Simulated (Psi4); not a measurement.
# CuCl (cuprous chloride): B3LYP/6-31G(d) (spherical functions)

What is the vertical singlet–triplet gap of CuCl (cuprous chloride) at B3LYP/6-31G* (spherical functions)? 

The calculation is run with Psi4 1.11.

7 further runs of the same task are left out: 6 that didn't finish, 1 set aside as unsound or not needed. Runs told in other sessions of the task aren't counted.

## (1) The structure to begin with

CuCl: 2 atoms, total charge 0, spin state singlet. As SMILES, `[Cl][Cu]`. The shape is that of a PBE0-D4/def2-TZVP optimisation.

Bond lengths: Cl1–Cu2 2.076 Å.

## (2) Energy and forces at B3LYP/6-31G(d) (spherical functions)

File clcu.xyz:

```xyz
2
ClCu
Cl     0.898300    -0.345200     0.446400
Cu    -0.868800     0.285000    -0.442400
```

File run.py:

```python
import psi4

psi4.set_memory('1600 MB')
psi4.set_num_threads(1)
psi4.set_output_file('clcu.out', False)

with open('clcu.xyz') as f:
    atoms = ''.join(f.readlines()[2:])
molecule = psi4.geometry('0 1\n' + atoms + 'symmetry c1')

psi4.set_options({
    'puream': True,
    'e_convergence': 1e-09,
    'd_convergence': 1e-08,
    'scf_type': 'pk',
    'dft_radial_points': 99,
    'dft_spherical_points': 590,
})

e, wfn = psi4.gradient('b3lyp/6-31G*', molecule=molecule, return_wfn=True)
psi4.oeprop(wfn, 'MULLIKEN_CHARGES', 'MAYER_INDICES', 'LOWDIN_CHARGES')
print('gradient / Eh bohr^-1')
print(e.np.round(6))
print(f'energy = {wfn.energy():.10f} Eh')
for k, v in sorted(psi4.core.scalar_variables().items()):
    print(f'{k:45s} {v:18.10f}')
```

Launch:

```
$ python run.py
```

clcu.out:

```text
[...]
  Running in c1 symmetry.
[...]
  Nuclear repulsion =  125.667077291083629
[...]
  Multiplicity = 1
[...]
  Nalpha       = 23
  Nbeta        = 23
[...]
    Number of basis functions: 52
[...]
   @RKS iter   1: -2097.69774205316935    3.60493e-01   6.17980e-02 ADIIS/DIIS
[...]
   @RKS iter  14: -2100.44372134099513   -3.63798e-12   2.79813e-09 DIIS
[...]
    Orbital Energies [Eh]
    ---------------------
    Doubly Occupied:
       1A   -322.961849     2A   -101.477838     3A    -38.787761
       4A    -34.001439     5A    -33.991937     6A    -33.991937
       7A     -9.410497     8A     -7.170475     9A     -7.165364
      10A     -7.165364    11A     -4.267732    12A     -2.779305
      13A     -2.754171    14A     -2.754171    15A     -0.763434
      16A     -0.347017    17A     -0.302228    18A     -0.302228
      19A     -0.231046    20A     -0.231046    21A     -0.228129
      22A     -0.225475    23A     -0.225475
[...]
  @RKS Final Energy: -2100.44372134099513
   => Energetics <=
    Nuclear Repulsion Energy =            125.6670772910836291
    One-Electron Energy =               -3174.8077998357521210
    Two-Electron Energy =                1025.6924727381349385
    DFT Exchange-Correlation Energy =     -76.9954715344618847
    Empirical Dispersion Energy =           0.0000000000000000
    VV10 Nonlocal Energy =                  0.0000000000000000
    Total Energy =                      -2100.4437213409951255
[...]
 Multipole Moments:
 ------------------------------------------------------------------------------------
     Multipole            Electronic (a.u.)      Nuclear  (a.u.)        Total (a.u.)
 ------------------------------------------------------------------------------------
 L = 1.  Multiply by 2.5417464519 to convert [e a0] to [Debye]
 Dipole X            :          0.0000000           -0.0000000            0.0000000
 Dipole Y            :          0.0000000            0.0000000            0.0000000
 Dipole Z            :         -4.1782900            2.2323122           -1.9459777
 Magnitude           :                                                    1.9459777
[...]
  -Total Gradient:
     Atom            X                  Y                   Z
    ------   -----------------  -----------------  -----------------
       1        0.000000000002     0.000000000002     0.017895387921
       2       -0.000000000003    -0.000000000002    -0.017888544309
[...]
  Mulliken Charges: (a.u.)
   Center  Symbol    Alpha    Beta     Spin     Total
       1    CL     8.67061  8.67061  0.00000 -0.34121
       2    CU    14.32939 14.32939  0.00000  0.34121
   Total alpha = 23.00000, Total beta = 23.00000, Total charge =  0.00000
  Lowdin Charges: (a.u.)
   Center  Symbol    Alpha    Beta     Spin     Total
       1    CL     8.60003  8.60003  0.00000 -0.20007
       2    CU    14.39997 14.39997  0.00000  0.20007
  Total alpha = 23.00000, Total beta = 23.00000, Total charge = -0.00000
[...]
```

The script printed:

```text
gradient / Eh bohr^-1
[[ 0.        0.        0.017895]
 [-0.       -0.       -0.017889]]
energy = -2100.4437213410 Eh
CURRENT ENERGY                                  -2100.4437213410
CURRENT REFERENCE ENERGY                        -2100.4437213410
DD SOLVATION ENERGY                                 0.0000000000
DFT FUNCTIONAL TOTAL ENERGY                     -2100.4437213410
DFT TOTAL ENERGY                                -2100.4437213410
DFT VV10 ENERGY                                     0.0000000000
DFT XC ENERGY                                     -76.9954715345
GRID ELECTRONS ALPHA                               22.9999998884
GRID ELECTRONS BETA                                22.9999998884
GRID ELECTRONS TOTAL                               45.9999997768
NUCLEAR REPULSION ENERGY                          125.6670772911
ONE-ELECTRON ENERGY                             -3174.8077998358
PCM POLARIZATION ENERGY                             0.0000000000
PE ENERGY                                           0.0000000000
SCF ITERATION ENERGY                            -2100.4437213410
SCF ITERATIONS                                     14.0000000000
SCF TOTAL ENERGY                                -2100.4437213410
TWO-ELECTRON ENERGY                              1025.6924727381
XC GRID RADIAL POINTS                              99.0000000000
XC GRID SPHERICAL POINTS                          590.0000000000
XC GRID TOTAL POINTS                           109947.0000000000
```

Wall time 23 s (1 thread of AMD EPYC, shared host); peak memory 0.36 GiB.

## (3) The triplet at the same level

File calc.in:

```
memory 1.6 GB

molecule {
  0 3
  Cl
  Cu 1 2.075996
  symmetry c1
  no_reorient
  no_com
}

set reference uks
set puream true
set e_convergence 1e-09
set d_convergence 1e-08
set scf_type pk
set dft_radial_points 99
set dft_spherical_points 590
set maxiter 100

E, wfn = gradient("b3lyp/6-31G*", return_wfn=True)
oeprop(wfn, "WIBERG_LOWDIN_INDICES", "QUADRUPOLE", "MULLIKEN_CHARGES", title="B3LYP")
print_variables()
```

Launch:

```
$ psi4 -i calc.in -o calc.out -n 1
```

calc.out, cut to the lines that bear on the results:

```text
[...]
  Running in c1 symmetry.
[...]
  Nuclear repulsion =  125.667084551372000
[...]
  Multiplicity = 3
[...]
  Nalpha       = 24
  Nbeta        = 22
[...]
    Number of basis functions: 52
[...]
   @UKS iter   1: -2097.30813585889382    7.50099e-01   6.27364e-02 ADIIS/DIIS
[...]
   @UKS iter  15: -2100.39376010192655    2.81943e-10   2.96411e-09 DIIS
[...]
   @S^2 Observed:                2.001434663E+00
[...]
  @UKS Final Energy: -2100.39376010192655
   => Energetics <=
    Nuclear Repulsion Energy =            125.6670845513719996
    One-Electron Energy =               -3168.0757399035364870
    Two-Electron Energy =                1018.8102900633331274
    DFT Exchange-Correlation Energy =     -76.7953948130947879
    Empirical Dispersion Energy =           0.0000000000000000
    VV10 Nonlocal Energy =                  0.0000000000000000
    Total Energy =                      -2100.3937601019265458
  UHF NO Occupations:
  HONO-2 :   22  A 1.9996916
  HONO-1 :   23  A 1.0000000
[...]
  -Total Gradient:
     Atom            X                  Y                   Z
    ------   -----------------  -----------------  -----------------
       1       -0.000000000020     0.000000000364     0.026863905373
       2        0.000000000021    -0.000000000364    -0.026870634954
[...]
 Multipole Moments:
 ------------------------------------------------------------------------------------
     Multipole            Electronic (a.u.)      Nuclear  (a.u.)        Total (a.u.)
 ------------------------------------------------------------------------------------
 L = 1.  Multiply by 2.5417464519 to convert [e a0] to [Debye]
 Dipole X            :          0.0000000            0.0000000            0.0000000
 Dipole Y            :         -0.0000000            0.0000000           -0.0000000
 Dipole Z            :          3.2722909           -2.2323121            1.0399788
 Magnitude           :                                                    1.0399788
 L = 2.  Multiply by 1.3450342976 to convert [e a0^2] to [Debye ang]
 Quadrupole XX       :        -19.9004678            0.0000000          -19.9004678
 Quadrupole XY       :          0.0000000            0.0000000            0.0000000
[...]
  Mulliken Charges: (a.u.)
   Center  Symbol    Alpha    Beta     Spin     Total
[...]
```

Wall time 28 s (1 thread of AMD EPYC, shared host); peak memory 0.36 GiB.

## (4) What came out

At B3LYP/6-31G* (spherical functions):

| quantity | value |
| --- | --- |
| singlet: total energy | -2100.44372 Eh |
| singlet: dipole moment | 4.95 D |
| singlet: HOMO energy | -6.14 eV |
| singlet: LUMO energy | -3.09 eV |
| singlet: HOMO–LUMO gap | 3.05 eV |
| singlet: largest force on an atom | 0.920 eV/Å |
| triplet: total energy | -2100.39376 Eh |
| triplet: dipole moment | 2.64 D |
| triplet: HOMO energy (highest over α and β) | -5.96 eV |
| triplet: ⟨S²⟩ | 2.001 |
| triplet: largest force on an atom | 1.382 eV/Å |
| vertical energy of the triplet above the singlet | 1.360 eV |

At this shape the triplet lies 1.36 eV (31 kcal/mol) above the singlet. The largest force (singlet) is 0.92 eV/Å: the shape isn't a stationary point for this species at this level.
